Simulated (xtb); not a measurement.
# InSi2NH8 (SMILES [SiH3][SiH2][NH][InH2]): GFN1-xTB

What is the vertical ionisation energy of InSi2NH8 at GFN1-xTB? 

The results are computed with xtb 6.7.1.

6 further runs of the same task are left out: 6 set aside as unsound or not needed.

### Step 1. The structure to begin with

InSi2NH8: 12 atoms, total charge 0, spin state singlet. As SMILES, `[SiH3][SiH2][NH][InH2]`. Geometry: a GFN2-xTB relaxation, a rough one for these elements and not checked as a minimum. This is one conformer, not always the lowest.

Bond lengths: Si1–Si2 2.313 Å, Si2–N3 1.726 Å, N3–In4 2.036 Å, Si1–H5 1.467 Å, Si1–H6 1.475 Å, Si1–H7 1.484 Å, Si2–H8 1.483 Å, Si2–H9 1.475 Å, N3–H10 1.012 Å, In4–H11 1.699 Å, In4–H12 1.725 Å. Some angles: Si1–Si2–N3 103.1°, Si2–N3–In4 125.0°, Si1–Si2–H8 113.5°, Si1–Si2–H9 115.7°, N3–Si2–H8 112.2°, N3–Si2–H9 107.0°, Si2–Si1–H5 112.7°, Si2–Si1–H6 114.0°, Si2–Si1–H7 111.8°, Si2–N3–H10 115.9°.

### Step 2. Energy and forces at GFN1-xTB

File start.xyz:

```xyz
12
start
Si    -1.70020000     0.20588000     0.53399000
Si     0.39753000    -0.32867000     1.34744000
N      1.44665000     0.14125000     0.05960000
In     0.97113000     0.07022000    -1.91880000
H     -2.68551000     0.41317000     1.60131000
H     -2.27630000    -0.81762000    -0.35882000
H     -1.67969000     1.45543000    -0.26546000
H      0.54806000    -1.76210000     1.69719000
H      0.82761000     0.41369000     2.54756000
H      2.43472000     0.15624000     0.27758000
H     -0.47593000    -0.58363000    -2.52361000
H      2.19193000     0.63613000    -2.99796000
```

Launch:

```bash
$ xtb start.xyz --grad --gfn1 -P 1 > out.txt
```

The program printed:

```text
* xtb version 6.7.1
[...]
[WARNING] Please study the warnings concerning your input carefully
-1- prog_main_parseArguments: The use of '--gfn1' is discouraged, please use '--gfn 1' next time
########################################################################
[...]
          :  # basis functions                  50          :
[...]
          :  # electrons                        24          :
[...]
          :  Hamiltonian                  GFN1-xTB          :
[...]
          :  net charge                          0          :
          :  unpaired electrons                  0          :
[...]
   *** convergence criteria satisfied after 10 iterations ***
[...]
         ::                     SUMMARY                     ::
         :::::::::::::::::::::::::::::::::::::::::::::::::::::
         :: total energy             -12.752175703052 Eh    ::
         :: gradient norm              0.046608031356 Eh/a0 ::
         :: HOMO-LUMO gap              4.289933814231 eV    ::
         ::.................................................::
         :: SCC energy               -12.847921464752 Eh    ::
         :: -> electrostatic           0.031536569082 Eh    ::
         :: repulsion energy           0.100423294582 Eh    ::
         :: dispersion energy         -0.004677532882 Eh    ::
         :: halogen bond corr.         0.000000000000 Eh    ::
         :: add. restraining           0.000000000000 Eh    ::
         :: total charge              -0.000000000000 e     ::
         :::::::::::::::::::::::::::::::::::::::::::::::::::::
[...]
        12        2.0000           -0.3867872             -10.5250 (HOMO)
        13                         -0.2291350              -6.2351 (LUMO)
[...]
     #   Z sym  total        # sym  WBO       # sym  WBO       # sym  WBO
 ---------------------------------------------------------------------------
     1  14 Si   3.950 --     2 Si   1.014     5 H    0.932     6 H    0.916
                             7 H    0.905
     2  14 Si   4.483 --     3 N    1.420     1 Si   1.014     9 H    0.911
                             8 H    0.904
     3   7 N    3.299 --     2 Si   1.420    10 H    0.892     4 In   0.707
                            12 H    0.103
     4  49 In   2.292 --    12 H    0.736    11 H    0.733     3 N    0.707
     5   1 H    0.988 --     1 Si   0.932
     6   1 H    0.989 --     1 Si   0.916
     7   1 H    0.988 --     1 Si   0.905
     8   1 H    0.989 --     2 Si   0.904
     9   1 H    0.990 --     2 Si   0.911
    10   1 H    0.957 --     3 N    0.892
[...]
          | TOTAL ENERGY              -12.752175703052 Eh   |
          | GRADIENT NORM               0.046608031356 Eh/α |
          | HOMO-LUMO GAP               4.289933814231 eV   |
           -------------------------------------------------
[...]
```

Standard error:

```text
normal termination of xtb
```

It took 0.043 s on 1 thread of AMD EPYC 9R14 (Zen 4), shared host.

### Step 3. The doublet cation, same level

File input.xyz:

```xyz
12

Si    -1.70020000     0.20588000     0.53399000
Si     0.39753000    -0.32867000     1.34744000
N      1.44665000     0.14125000     0.05960000
In     0.97113000     0.07022000    -1.91880000
H     -2.68551000     0.41317000     1.60131000
H     -2.27630000    -0.81762000    -0.35882000
H     -1.67969000     1.45543000    -0.26546000
H      0.54806000    -1.76210000     1.69719000
H      0.82761000     0.41369000     2.54756000
H      2.43472000     0.15624000     0.27758000
H     -0.47593000    -0.58363000    -2.52361000
H      2.19193000     0.63613000    -2.99796000
```

Launch:

```bash
$ xtb input.xyz -c 1 -u 1 --grad --gfn 1 > xtb.out 2> xtb.err
```

The program printed:

```text
* xtb version 6.7.1
[...]
          :  # basis functions                  50          :
[...]
          :  # electrons                        23          :
[...]
          :  Hamiltonian                  GFN1-xTB          :
[...]
          :  net charge                          1          :
          :  unpaired electrons                  1          :
[...]
   *** convergence criteria satisfied after 15 iterations ***
[...]
         ::                     SUMMARY                     ::
         :::::::::::::::::::::::::::::::::::::::::::::::::::::
         :: total energy             -12.281649766056 Eh    ::
         :: gradient norm              0.087253591444 Eh/a0 ::
         :: HOMO-LUMO gap              4.084894239433 eV    ::
         ::.................................................::
         :: SCC energy               -12.377395527756 Eh    ::
         :: -> electrostatic           0.088289723660 Eh    ::
         :: repulsion energy           0.100423294582 Eh    ::
         :: dispersion energy         -0.004677532882 Eh    ::
         :: halogen bond corr.         0.000000000000 Eh    ::
         :: add. restraining           0.000000000000 Eh    ::
         :: total charge               1.000000000000 e     ::
         :::::::::::::::::::::::::::::::::::::::::::::::::::::
[...]
        12        1.0176           -0.5542022             -15.0806 (HOMO)
        13                         -0.4040851             -10.9957 (LUMO)
[...]
     #   Z sym  total        # sym  WBO       # sym  WBO       # sym  WBO
 ---------------------------------------------------------------------------
     1  14 Si   3.637 --     6 H    0.892     5 H    0.889     7 H    0.887
                             2 Si   0.723     3 N    0.107
     2  14 Si   4.195 --     3 N    1.518     9 H    0.880     8 H    0.854
                             1 Si   0.723
     3   7 N    3.321 --     2 Si   1.518    10 H    0.860     4 In   0.595
                             1 Si   0.107
     4  49 In   2.084 --    12 H    0.741    11 H    0.729     3 N    0.595
     5   1 H    0.990 --     1 Si   0.889
     6   1 H    0.991 --     1 Si   0.892
     7   1 H    0.990 --     1 Si   0.887
     8   1 H    0.987 --     2 Si   0.854
     9   1 H    0.991 --     2 Si   0.880
    10   1 H    0.936 --     3 N    0.860
[...]
          | TOTAL ENERGY              -12.281649766056 Eh   |
          | GRADIENT NORM               0.087253591444 Eh/α |
          | HOMO-LUMO GAP               4.084894239433 eV   |
           -------------------------------------------------
[...]
```

Standard error:

```text
normal termination of xtb
```

Wall time 0.047 s (1 thread of AMD EPYC 9R14 (Zen 4), shared host).

### Step 4. Outcome

At GFN1-xTB:

```
                                          quantity          value
                    singlet InSi2NH8: total energy   -12.75218 Eh
                   singlet InSi2NH8: dipole moment         2.52 D
                     singlet InSi2NH8: HOMO energy      -10.53 eV
                     singlet InSi2NH8: LUMO energy       -6.24 eV
                   singlet InSi2NH8: HOMO–LUMO gap        4.29 eV
               singlet InSi2NH8: dispersion energy  -12.28 kJ/mol
        singlet InSi2NH8: largest force on an atom     1.694 eV/Å
                      doublet cation: total energy   -12.28165 Eh
       doublet cation: HOMO energy (partly filled)      -15.08 eV
                       doublet cation: LUMO energy      -11.00 eV
                 doublet cation: dispersion energy  -12.28 kJ/mol
          doublet cation: largest force on an atom     2.685 eV/Å
vertical ionisation energy (to the doublet cation)      12.804 eV
```

What this shows: The vertical ionisation energy comes to 12.80 eV (1235 kJ/mol). The largest force (singlet InSi2NH8) is 1.69 eV/Å: the shape isn't a stationary point for this species at this level. xTB total energies overstate such differences by several eV unless an empirical shift is taken off; none is applied here. Mulliken charges (doublet cation) run from -0.47 on N3 to +0.63 on In4.
